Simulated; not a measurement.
# ZrS (rocksalt): exact exchange against the cheap answer, part 4 of 4

Aim: see how the gap and pressure of ZrS (rocksalt) move with the amount and range of exact exchange, and what each run costs.

DFT at several levels, plane waves, PAW. Earlier steps stand in the parts before.

## (5) PBE0 form (fraction 0.2)

input.yaml reads:

```yaml
crystal:
  lattice:
    - [0.0, 2.6250004535, 2.6250004535]
    - [2.6250004535, 0.0, 2.6250004535]
    - [2.6250004535, 2.6250004535, 0.0]
  atoms:
    - { symbol: Zr, position: [0.5, 0.5, 0.5] }
    - { symbol: S, position: [0.0, 0.0, 0.0] }
basis:
  ecutwfc: 420
  ecutrho_ratio: 4
kpoints:
  mp_grid: { grid: [6, 6, 6] }
hamiltonian:
  xc: { exchange: pbe, correlation: pbe, exx: { coeff: 0.2 } }
scf:
  occupations: { method: gaussian, width: 0.05 }
  n_extra_bands: 13
output:
  forces: true
  stress: true
  eigenvalues: true
  populations: true
  dos: { projected: true, de: 0.02 }
```

The run is started by

```
dft run input.yaml --threads 4 --pin off --max-ram 8192MiB --backend cpu --events-out ev --progress --plain --runs-dir out
```

What it wrote:

```text
Warning: output.stress: scf.convergence.dr2_threshold = 1e-7 eV (the SCF's general default) is looser than the 2e-10 eV advised for a printed stress (1e-10 eV for each atom of the cell: 2). What an SCF threshold leaves in a stress goes as its square root, and in the free energy as the threshold itself, and one threshold admits the most on a small cell: of the crystals measured, under no hybrid functional and no lock of the moments, on runs that ended without the residual-converged pass, on stresses that held no estimate of that error, the worst erred by over 100 MPa in a component at 1e-7 eV an atom and by under 5 at 1e-10. Set scf.convergence.dr2_threshold to 2e-10 eV or tighter. The threshold is an SCF's pass mark: one that does not reach it within its budget of iterations ends unconverged, or closes short of it on a stop that the run arms, and scf.convergence.dr2_threshold's page says what that costs each kind of run
Warning: output.stress: scf.exx.energy_threshold = 1e-6 eV is looser than the 2e-8 eV advised for a stress under a hybrid functional (1e-8 eV for each atom of the cell: 2). Every SCF of the exchange loop can meet its threshold on dr2 while the loop round them stops early: no threshold on dr2 bounds what that leaves in the stress. Set scf.exx.energy_threshold to 2e-8 eV or tighter. The threshold is the loop's pass mark: a loop that does not reach it within its budget of cycles ends unconverged, and scf.exx.energy_threshold's page has the law
Warning: RAYON_NUM_THREADS=4 ignored (pool sized by the plan → 4); use --threads N
scf.n_extra_bands = 13 over 9 filled bands (N_el = 18.0): the run solves 22 bands
Engine: dft, aarch64-unknown-linux-gnu
Pseudopotentials: kind: paw
Pseudopotential: Zr, paw, valence charge 12, recommended cutoff 420 eV (normal), Zr.paw
Pseudopotential: S, paw, valence charge 6, recommended cutoff 420 eV (normal), S.paw
Functional definition: unnamed
  parameter a_1 = 0.2
  exchange = (1 - a_1)*pbe_x + a_1*exact_x
  correlation = pbe_c
Crystal: 2 atoms, lattice volume = 36.176 Å³
Basis set: ecut = 420 eV, 725 PW (Γ), exchange–correlation on 50×50×50 points (8 copies of the dense FFT grid, shifted against one another)
Bands: 22, of which v1, the nominal top of the filled ones, is band 9 counted from 1 (8 counted from 0)
Symmetry: 48 space group operations
Space group: Fm-3m (ITA 225), of the structure as read, at distance tolerance 3.3e-5 Å
k-points: 16 of 216
Non-local potential: Zr, projectors of the file, l = 0: 3, l = 1: 2, l = 2: 2, l = 3: 2
Non-local potential: S, projectors of the file, l = 0: 2, l = 1: 2, l = 2: 2
PAW form: soft (Blöchl's): semilocal exchange-correlation on the pseudo side does not see the compensation charge
PAW frozen core: Zr, regenerated for the run's functional, and the local potential with it (the file was generated under x = pbe(κ = 0.804, μ = 0.2195149727645171), c = pbe(β = 0.06672455060314922))
PAW frozen core: S, regenerated for the run's functional, and the local potential with it (the file was generated under x = pbe(κ = 0.804, μ = 0.2195149727645171), c = pbe(β = 0.06672455060314922))
PAW one-centre angular grid: Zr, 590 points (default); XC on 64 Gauss nodes
PAW one-centre angular grid: S, 110 points (default); XC on 64 Gauss nodes
Initial density: superposition of atomic densities (neutral atoms: chi_scale 0, normalization atom), corrected by the library's trained network
Initial wavefunctions: pseudopotential atomic-orbital guess
Functional: x = pbe(κ = 0.804, μ = 0.2195149727645171), c = pbe(β = 0.06672455060314922), warm-up for x = 0.8 pbe(κ = 0.804, μ = 0.2195149727645171) + 0.2 exact, c = pbe(β = 0.06672455060314922)
SCF iter   1: F=—  HF=-5088.638857 eV  |F-HF|=—  |Δ(HF+E_count)|=         —  Δρ=3.13e-3  dr2=3.77e-3  ethr=1.77e-3  ⟨swp⟩=8.6  Hψ=1699  notcnv=0
preconditioner: auto → Kerker (q_TF=auto, 2.429 Å⁻¹)  [metal: Δε(μ)=0.048 eV  Ē_g=15.257 eV  σ=0.050 eV  W_gap=0.42  n_scr=14 (ndim 8)  ℏωp=19.5 eV  f_vac=0.000  D(μ)=3.95/eV (n_scr^D=58)]
SCF iter   2: F=—  HF=-5088.637547 eV  |F-HF|=—  |Δ(HF+E_count)|=   1.31e-3  Δρ=1.72e-3  dr2=1.10e-3  ethr=2.09e-5  ⟨swp⟩=3.2  Hψ=627  notcnv=0  defer=8
iter 3 solved again at ethr=2.33e-7 eV; its pass at ethr=6.10e-6 eV (dr2=4.19e-5 eV) is discarded
SCF iter   3: F=—  HF=-5088.637445 eV  |F-HF|=—  |Δ(HF+E_count)|=   1.01e-4  Δρ=3.40e-4  dr2=4.25e-5  ethr=2.33e-7  ⟨swp⟩=3.0  Hψ=1114  notcnv=0  defer=1
SCF iter   4: F=—  HF=-5088.637444 eV  |F-HF|=—  |Δ(HF+E_count)|=   1.26e-6  Δρ=6.24e-5  dr2=1.21e-6  ethr=2.33e-7  ⟨swp⟩=2.1  Hψ=508  notcnv=0  defer=1
SCF iter   5: F=—  HF=-5088.637445 eV  |F-HF|=—  |Δ(HF+E_count)|=   6.12e-7  Δρ=1.86e-5  dr2=8.16e-8  ethr=6.71e-9  ⟨swp⟩=3.0  Hψ=541  notcnv=0  defer=1
SCF iter   6: F=—  HF=-5088.637445 eV  |F-HF|=—  |Δ(HF+E_count)|=   5.28e-8  Δρ=3.03e-6  dr2=2.95e-9  ethr=4.54e-10  ⟨swp⟩=3.0  Hψ=538  notcnv=0  defer=1
SCF iter   7: F=-5088.637445 eV  HF=-5088.637445 eV  |F-HF|=3.91e-11  |Δ(HF+E_count)|=  6.88e-10  Δρ=4.79e-7  dr2=5.32e-11  ethr=1.64e-11  ⟨swp⟩=3.1  Hψ=560  notcnv=0  defer=1
SCF 1 converged in 7 iterations: F = -5088.637445 eV  dr2 = 5.32e-11
Initial density: handed on by an earlier stage of this run
Initial wavefunctions: those handed on with the density
Functional: x = 0.8 pbe(κ = 0.804, μ = 0.2195149727645171) + 0.2 exact, c = pbe(β = 0.06672455060314922)
Frozen-core exchange: fock
iter 1 solved again at ethr=1.67e-4 eV; its pass at ethr=1.00e-1 eV (dr2=3.01e-2 eV) is discarded
SCF iter   1: F=—  HF=-5090.767293 eV  |F-HF|=—  |Δ(HF+E_count)|=         —  Δρ=6.92e-3  dr2=3.21e-2  ethr=1.67e-4  ⟨swp⟩=4.6  Hψ=1495  notcnv=0
preconditioner: auto → none  [insulator: Δε(μ)=0.089 eV  Ē_g=17.153 eV  σ=0.050 eV  W_gap=0.57  n_scr=14 (ndim 8)  ℏωp=19.5 eV  f_vac=0.000  D(μ)=2.55/eV (n_scr^D=26)]
[... 3 lines left out ...]
SCF iter   5: F=—  HF=-5090.754825 eV  |F-HF|=—  |Δ(HF+E_count)|=   3.12e-6  Δρ=3.71e-5  dr2=2.64e-7  ethr=6.15e-8  ⟨swp⟩=2.9  Hψ=652  notcnv=0
SCF iter   6: F=-5090.754825 eV  HF=-5090.754825 eV  |F-HF|=1.51e-7  |Δ(HF+E_count)|=   5.34e-8  Δρ=3.88e-6  dr2=1.92e-9  ethr=1.47e-9  ⟨swp⟩=3.6  Hψ=889  notcnv=0  defer=1
SCF 2 converged in 6 iterations: F = -5090.754825 eV  dr2 = 1.92e-9
hybrid outer 1: dexx = +4.215e-3 eV, tail = 2.65e-3 eV
Frozen-core exchange: fock
SCF iter   1: F=—  HF=-5090.759602 eV  |F-HF|=—  |Δ(HF+E_count)|=         —  Δρ=5.56e-4  dr2=2.08e-4  ethr=7.35e-5  ⟨swp⟩=3.1  Hψ=724  notcnv=0
preconditioner: auto → none  [insulator: Δε(μ)=0.191 eV  Ē_g=17.109 eV  σ=0.050 eV  W_gap=0.58  n_scr=14 (ndim 8)  ℏωp=19.5 eV  f_vac=0.000  D(μ)=2.45/eV (n_scr^D=26)]
SCF iter   2: F=—  HF=-5090.759528 eV  |F-HF|=—  |Δ(HF+E_count)|=   7.42e-5  Δρ=9.40e-5  dr2=6.77e-6  ethr=1.10e-6  ⟨swp⟩=2.2  Hψ=506  notcnv=0
SCF iter   3: F=-5090.759528 eV  HF=-5090.759528 eV  |F-HF|=3.48e-8  |Δ(HF+E_count)|=   2.46e-7  Δρ=1.27e-5  dr2=5.19e-6  ethr=8.77e-9  ⟨swp⟩=3.3  Hψ=739  notcnv=0
SCF 3 stopped early in 3 iterations: F = -5090.759528 eV  dr2 = 5.19e-6
hybrid outer 2: dexx = +4.211e-5 eV, tail = 1.04e-5 eV, Δε = 7.81e-2 eV (about 8.41e-3 eV left of the loop's levels)
Frozen-core exchange: fock
SCF iter   1: F=—  HF=-5090.759421 eV  |F-HF|=—  |Δ(HF+E_count)|=         —  Δρ=7.19e-5  dr2=7.41e-6  ethr=2.89e-7  ⟨swp⟩=4.8  Hψ=873  notcnv=0
preconditioner: auto → none  [insulator: Δε(μ)=0.201 eV  Ē_g=17.106 eV  σ=0.050 eV  W_gap=0.58  n_scr=14 (ndim 8)  ℏωp=19.5 eV  f_vac=0.000  D(μ)=2.45/eV (n_scr^D=26)]
SCF iter   2: F=—  HF=-5090.759420 eV  |F-HF|=—  |Δ(HF+E_count)|=   1.16e-6  Δρ=8.56e-6  dr2=4.23e-6  ethr=1.79e-8  ⟨swp⟩=2.0  Hψ=502  notcnv=0
SCF iter   3: F=—  HF=-5090.759574 eV  |F-HF|=—  |Δ(HF+E_count)|=   1.54e-4  Δρ=2.46e-5  dr2=2.06e-7  ethr=4.42e-11  ⟨swp⟩=4.6  Hψ=1096  notcnv=0  defer=3
SCF iter   4: F=—  HF=-5090.759574 eV  |F-HF|=—  |Δ(HF+E_count)|=   6.43e-8  Δρ=3.64e-6  dr2=1.40e-8  ethr=4.42e-11  ⟨swp⟩=4.0  Hψ=702  notcnv=0
SCF iter   5: F=-5090.759574 eV  HF=-5090.759574 eV  |F-HF|=3.09e-11  |Δ(HF+E_count)|=  6.48e-10  Δρ=7.81e-7  dr2=1.22e-8  ethr=1.07e-11  ⟨swp⟩=2.0  Hψ=514  notcnv=0
SCF 4 converged in 5 iterations: F = -5090.759574 eV  dr2 = 1.22e-8
  Residual-converged pass: ⟨swp⟩=2.0  Hψ=502  notcnv=0  max |occ|·‖R‖ = 2.0e-6 eV (tolerance 2.4e-6 eV)  dr2=1.22e-8  dr2_onsite=6.26e-12  max |Δocc| = 4.5e-16
hybrid outer 3: dexx = +5.476e-7 eV, tail = 2.49e-8 eV, Δε = 3.83e-3 eV (about 2.31e-4 eV left of the loop's levels)
hybrid SCF converged: 3 outer / 14 inner (+7 warm-up), last move |dexx| = 5.48e-7 eV, tail = 2.49e-8 eV
Stability not checked: this state was not tested for a lower state beside it, because the functional holds exact exchange (a hybrid, or Hartree-Fock), whose exchange loop this test does not read (fock_operator; see scf.lower_state_search)
Free energy (F): -5090.759574 eV
Frozen-core exchange: fock
Harris-Foulkes:  -5090.759574 eV  (|F-HF|=3.09e-11)
Internal energy: -5090.756508 eV  (E = F + TS)
E sigma→0 (E₀):  -5090.758041 eV
Entropy (-TS):   -0.003066 eV (-1.533 meV/atom)
Fermi energy:    14.841824 eV
--- Per-component energies (eV) ---
  E_band       = -102.782279
  E_kinetic    = 443.091595
  E_local      = -693.963900  (includes V_loc(G=0)·N_el)
  E_nonlocal   = 106.483735
  E_hartree    = 217.602484
  E_xc         = -213.161630
  E_vxc        = -230.110343  (∫ρ·V_xc dr)
  E_exx        = -40.101394  (= α·E_x^exact, valence–valence)
  E_paw        = -3563.352087  (= ΣΔE_a)
  E_vpaw       = -83.285560  (= ΣTr[D̂ρ^β])
  E_aug_tail   = 0.000026  (compensation charges beyond the density's cutoff)
  E_ewald      = -1346.979234
  E_core_change = -0.376103  (= ΣΔE_core)
  E_smearing   = -0.003066  (= −TS)
  E_closure    = -0.000000  (closes the sum)
  Σ components = -5090.759574   (vs F -5090.759574, Δ=0.00e0)
--- Forces (eV/Å), atoms counted from 1 ---
  atom   1  Zr     0.00000000    -0.00000000     0.00000000
  atom   2  S     -0.00000000     0.00000000    -0.00000000
  max |Σ_I F_I| component: 2.84e-29 eV/Å
--- Stress (GPa, compression-positive) ---
       -3.972178       0.000000      -0.000000
       -0.000000      -3.972178       0.000000
       -0.000000      -0.000000      -3.972178
  P = ⅓ Tr σ = -3.9722 GPa (-39.722 kbar)
--- Band table (eV; the first three rows and the last of 16) ---
  k-point 0: bands = ["-38.7622", "-15.6008", "-15.6008", "-15.6008", "-3.1100", "10.3166", "10.3166", "10.3166", "12.9310", "12.9310", "12.9310", "14.0541", "14.0541", "17.1395", "22.3877", "27.9213", "27.9213", "27.9213", "32.1866", "32.1866", "32.1866", "32.4631"]
  k-point 1: bands = ["-38.7549", "-15.7055", "-15.6095", "-15.6095", "-2.7431", "8.5878", "9.2581", "9.2581", "13.5481", "13.6309", "13.6309", "15.9849", "15.9849", "18.5625", "23.4003", "26.2918", "26.4982", "26.4982", "29.8817", "29.8817", "33.0652", "34.8235"]
  k-point 2: bands = ["-38.7397", "-15.9065", "-15.6246", "-15.6246", "-1.9132", "6.3455", "8.0904", "8.0904", "14.6387", "15.4789", "15.4789", "18.9373", "18.9373", "19.3580", "23.4276", "23.4276", "23.8968", "27.7366", "27.7366", "28.3309", "33.2988", "34.7710"]
  k-point 15: bands = ["-38.7218", "-15.8705", "-15.7743", "-15.7365", "-1.9364", "7.3979", "7.8542", "8.0716", "12.8602", "16.4866", "16.8470", "17.7462", "17.9915", "21.0049", "23.2055", "24.6878", "26.2265", "27.2695", "27.7893", "28.7365", "31.9688", "33.7278"]
--- Löwdin populations: 2 sites ---
  site symbol       q [e]
     0     Zr     11.6391
     1      S      6.1977
  spilling = 0.009069 (of n_electrons = 18.000000)
```

It took 11 s on 4 threads of Arm Neoverse V1, shared host; peak memory 1.1 GiB.

Read off: volume 18.088 Å³/atom, pressure -3.97 GPa, no gap.

The density of states, summed over windows 1 eV wide (Fermi level at zero):

```csv
from,to,total,Zr 4d,S 3p
-7,-6,2.89,0.73,2.08
-6,-5,0.59,0.10,0.47
-5,-4,0.02,0.00,0.01
-4,-3,0.11,0.09,0.01
-3,-2,0.35,0.29,0.04
-2,-1,0.66,0.55,0.06
-1,0,0.94,0.75,0.09
0,1,0.98,0.81,0.07
1,2,2.05,1.73,0.13
2,3,2.48,1.97,0.22
3,4,1.72,0.90,0.20
4,5,0.92,0.32,0.13
5,6,0.71,0.12,0.10
```

Below -7 eV the file holds 2.5 more states, down to its end at -10 eV.

The projection uses the shells of the potentials' files: it has no valence p orbitals on Zr, so such weight is missing from the shares.

## (6) The sweep

This closing draws on all 4 parts.

| level | exact exchange | gap on the mesh (eV) | change of gap (eV) | pressure (GPa) | wall time | CPU time |
| --- | --- | --- | --- | --- | --- | --- |
| PBE | 0.00 | metal | 0 | -1.3 | 0.5 s | 1.4 s |
| HSE06 form (screening 0.15 Å⁻¹) | 0.25 | metal | 0 | -4.6 | 10 s | 35 s |
| PBE0 form (fraction 0.3) | 0.30 | metal | 0 | -5.2 | 11 s | 38 s |
| PBE0 form (fraction 0.2) | 0.20 | metal | 0 | -4.0 | 11 s | 37 s |

Changes count from PBE. Times are on 4 threads of Arm Neoverse V1, shared host; the hybrid runs also made densities of states.

Every hybrid shown leaves the cell metallic on this mesh. The pressure spans -5.2 to -1.3 GPa, negative where a level wants a smaller cell on this coarse mesh, whose own error is in all of them. «metal» means no gap on the mesh; bands that overlap can still move apart without opening one. The median run with exact exchange took 27 times the CPU time of the cheap one. Gaps are over this coarse mesh alone, and total energies of different levels can't be compared. The program warned that the SCF threshold is loose for the stress of this hybrid run. For a metal under a hybrid functional this mesh is coarse.
